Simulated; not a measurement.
# One shape, several levels: doublet [C6H4F2]+

Aim: a comparison of 3 runs (UB3LYP/6-31G*, UBHLYP/6-31G*, UMP2/6-31G*) of doublet [C6H4F2]+. 

The results are computed with an electronic-structure code.

37 further runs of the same task are left out: 37 set aside as unsound or not needed. Runs told in other sessions of the task aren't counted.

## Step 1: The molecule

[C6H4F2]+: 12 atoms, total charge +1, spin state doublet. SMILES of the parent species: `Fc1ccc(F)cc1`. The shape is that of a PBE0-D4/def2-TZVP optimisation. That shape belongs to the parent species and isn't relaxed for this state.

Bond lengths: F1–C2 1.339 Å, C2–C3 1.381 Å, C3–C4 1.386 Å, C4–C5 1.381 Å, C5–F6 1.339 Å, C5–C7 1.381 Å, C2–C8 1.381 Å, C7–C8 1.386 Å, C3–H9 1.083 Å, C4–H10 1.083 Å, C7–H11 1.083 Å, C8–H12 1.083 Å. Some angles: F1–C2–C3 119.0°, F1–C2–C8 119.0°, C3–C2–C8 122.1°, C2–C3–C4 119.0°, C3–C4–C5 119.0°, C4–C5–F6 119.0°, C4–C5–C7 122.1°, F6–C5–C7 119.0°, C5–C7–C8 119.0°, C2–C8–C7 119.0°.

## Step 2: A single-point energy at UB3LYP/6-31G(d) (spherical functions) (run 1)

File molecule.yaml:

```yaml
crystal:
  periodic: [false, false, false]
  atoms:
    - {symbol: F, position_ang: [0.818160, -1.507030, 2.087620]}
    - {symbol: C, position_ang: [0.412470, -0.759890, 1.052710]}
    - {symbol: C, position_ang: [0.723110, 0.585830, 1.036590]}
    - {symbol: C, position_ang: [0.303270, 1.359200, -0.034740]}
    - {symbol: C, position_ang: [-0.412610, 0.759910, -1.052630]}
    - {symbol: F, position_ang: [-0.818110, 1.507050, -2.087630]}
    - {symbol: C, position_ang: [-0.723140, -0.585820, -1.036580]}
    - {symbol: C, position_ang: [-0.303280, -1.359200, 0.034760]}
    - {symbol: H, position_ang: [1.286400, 1.016540, 1.854700]}
    - {symbol: H, position_ang: [0.525830, 2.417480, -0.085970]}
    - {symbol: H, position_ang: [-1.286320, -1.016580, -1.854740]}
    - {symbol: H, position_ang: [-0.525770, -2.417490, 0.085910]}
basis:
  gaussian:
    orbitals: 6-31G_st_-spherical.json
output:
  orbitals: {seedname: orbitals}
accuracy: high
total_charge: 1
hamiltonian:
  xc: {name: B3LYP}
magnetization:
  spin_polarized: true
  initial_magnetization: 1
```

The basis set 6-31G* is read from a file made from the Basis Set Exchange's data (not shown).

Command:

```bash
dft run molecule.yaml --threads 1 --pin off --max-ram 3480MiB --events-out events.jsonl --progress --plain --runs-dir runs
```

The program printed:

```text
Warning: RAYON_NUM_THREADS=1 ignored (pool sized by the plan → 1); use --threads N
Functional definition: B3LYP
  name "B3LYP"
  parameter a0 = 0.2
  parameter ax = 0.72
  parameter ac = 0.81
  exchange = (1 - a0 - ax)*slater_x + ax*b88_x + a0*exact_x
  correlation = (1 - ac)*vwn_rpa_c + ac*lyp_c
2915 factors; integrals over basis functions are off by at most 7.9e-9 eV
mean field evaluation 1: about -11704.0114 eV, gradient 4.0e1 eV
mean field evaluation 2: about -11704.9569 eV, gradient 3.9e1 eV
mean field evaluation 4: about -11710.9525 eV, gradient 2.1e0 eV
mean field evaluation 8: about -11711.2642 eV, gradient 2.1e-1 eV
mean field evaluation 16: about -11711.2645 eV, gradient 2.3e-4 eV
mean field evaluation 32: about -11711.0626 eV, gradient 1.1e0 eV
mean field -11711.26445690 eV, -430.3810306108 hartree, gradient 9.6e-8 eV, S^2 0.757293; 2 other end points of the search recorded, 0 dependent functions left out
reference -11711.26448958 eV, -430.3810318119 hartree; 29, 28 occupied and 91, 92 virtual orbitals, 2915 factors
Total energy: -11711.26448958 eV, -430.3810318119 hartree
```

Run time: 31 s. Hardware: 1 thread of Arm Neoverse V2, shared host; peak memory 0.73 GiB.

## Step 3: A single-point energy at UBHLYP/6-31G(d) (spherical functions) (run 2)

molecule.yaml: that of step 2 with these lines changed.

```diff
@@ -18,8 +18,3 @@
     orbitals: 6-31G_st_-spherical.json
-output:
-  orbitals: {seedname: orbitals}
-accuracy: high
 total_charge: 1
-hamiltonian:
-  xc: {name: B3LYP}
 magnetization:
@@ -27 +22,6 @@
   initial_magnetization: 1
+hamiltonian:
+  xc: {name: BHLYP}
+accuracy: high
+output:
+  orbitals: {seedname: orbitals}
```

The basis set 6-31G* is read from a file made from the Basis Set Exchange's data (not shown).

Command:

```bash
dft run molecule.yaml --threads 1 --pin off --max-ram 3480MiB --events-out events.jsonl --progress --plain --runs-dir runs
```

The program printed:

```text
Warning: RAYON_NUM_THREADS=1 ignored (pool sized by the plan → 1); use --threads N
Functional definition: BHLYP
  name "BHLYP"
  parameter a = 0.5
  exchange = (1 - a)*b88_x + a*exact_x
  correlation = lyp_c
2915 factors; integrals over basis functions are off by at most 7.9e-9 eV
mean field evaluation 1: about -11700.9315 eV, gradient 3.3e1 eV
mean field evaluation 2: about -11703.0854 eV, gradient 2.7e1 eV
mean field evaluation 4: about -11705.4199 eV, gradient 1.5e0 eV
mean field evaluation 8: about -11705.5126 eV, gradient 1.5e-1 eV
mean field evaluation 16: about -11705.5130 eV, gradient 2.1e-4 eV
mean field evaluation 32: about -11705.5130 eV, gradient 3.2e-7 eV
mean field -11705.51299677 eV, -430.1696683496 hartree, gradient 9.3e-8 eV, S^2 0.769259; 2 other end points of the search recorded, 0 dependent functions left out
reference -11705.51302018 eV, -430.1696692097 hartree; 29, 28 occupied and 91, 92 virtual orbitals, 2915 factors
Total energy: -11705.51302018 eV, -430.1696692097 hartree
```

Wall time 34 s (1 thread of Arm Neoverse V2, shared host); peak memory 0.72 GiB.

## Step 4: The energy at UMP2/6-31G(d) (spherical functions) (run 3)

molecule.yaml: that of step 3 with these lines changed.

```diff
@@ -16,12 +16,6 @@
 basis:
-  gaussian:
-    orbitals: 6-31G_st_-spherical.json
+  gaussian: {orbitals: 6-31G_st_-spherical.json}
+accuracy: high
+correlation: {method: mp2, frozen_orbitals: {C: 1, F: 1, H: 0}}
+magnetization: {spin_polarized: true, initial_magnetization: 1}
 total_charge: 1
-magnetization:
-  spin_polarized: true
-  initial_magnetization: 1
-hamiltonian:
-  xc: {name: BHLYP}
-accuracy: high
-output:
-  orbitals: {seedname: orbitals}
```

The basis set 6-31G* is read from a file made from the Basis Set Exchange's data (not shown).

Command:

```bash
dft run molecule.yaml --threads 1 --pin off --max-ram 3480MiB --events-out events.jsonl --progress --plain --runs-dir runs
```

The program printed:

```text
Warning: RAYON_NUM_THREADS=1 ignored (pool sized by the plan → 1); use --threads N
Functional definition: HF
  name "HF"
  exchange = exact_x
  correlation = 0
2915 factors; integrals over basis functions are off by at most 7.9e-9 eV
mean field evaluation 1: about -11644.8782 eV, gradient 3.0e1 eV
mean field evaluation 2: about -11644.8870 eV, gradient 3.0e1 eV
mean field evaluation 4: about -11649.0908 eV, gradient 3.9e0 eV
mean field evaluation 8: about -11649.2146 eV, gradient 2.3e-1 eV
mean field evaluation 16: about -11649.2158 eV, gradient 1.2e-3 eV
mean field evaluation 32: about -11649.2232 eV, gradient 1.4e-4 eV
mean field evaluation 64: about -11648.7354 eV, gradient 3.2e0 eV
mean field -11649.22316205 eV, -428.1010550782 hartree, gradient 2.5e-8 eV, S^2 0.832518; 6 other end points of the search recorded, 0 dependent functions left out
8 core orbitals not correlated: weight in the atoms' cores, before any rotation towards them, 1.000 or more for the frozen orbitals, at most 0.000 for the correlated occupied ones
reference -11649.22316205 eV, -428.1010550782 hartree; 21, 20 occupied and 91, 92 virtual orbitals, 2915 factors
second order -28.36392243 eV of doubles, -0.00000000 eV of singles
Total energy: -11677.58708448 eV, -429.1434100019 hartree
```

It took 34 s on 1 thread of Arm Neoverse V2, shared host; peak memory 0.59 GiB.

## Step 5: The series

```csv
run,level,frozen core orbitals,energy (Eh),HOMO energy (eV),LUMO energy (eV),⟨S²⟩,wall time
1,UB3LYP/6-31G* (spherical functions),–,-430.381032,-13.44,-11.20,0.757,31 s
2,UBHLYP/6-31G* (spherical functions),–,-430.169669,-14.64,-10.08,0.769,34 s
3,UMP2/6-31G* (spherical functions),8,-429.143410,–,–,0.833,34 s
```

## Step 6: Summary of results

| quantity | value |
| --- | --- |
| run 3: total energy | -429.14341 Eh |
| run 3: correlation energy (8 core orbitals frozen) | -1042.4 mEh |
| run 3: ⟨S²⟩ of the reference determinant | 0.833 |

Totals of different functionals can't be ranked against each other. All runs together took 98 s, the longest 34 s.
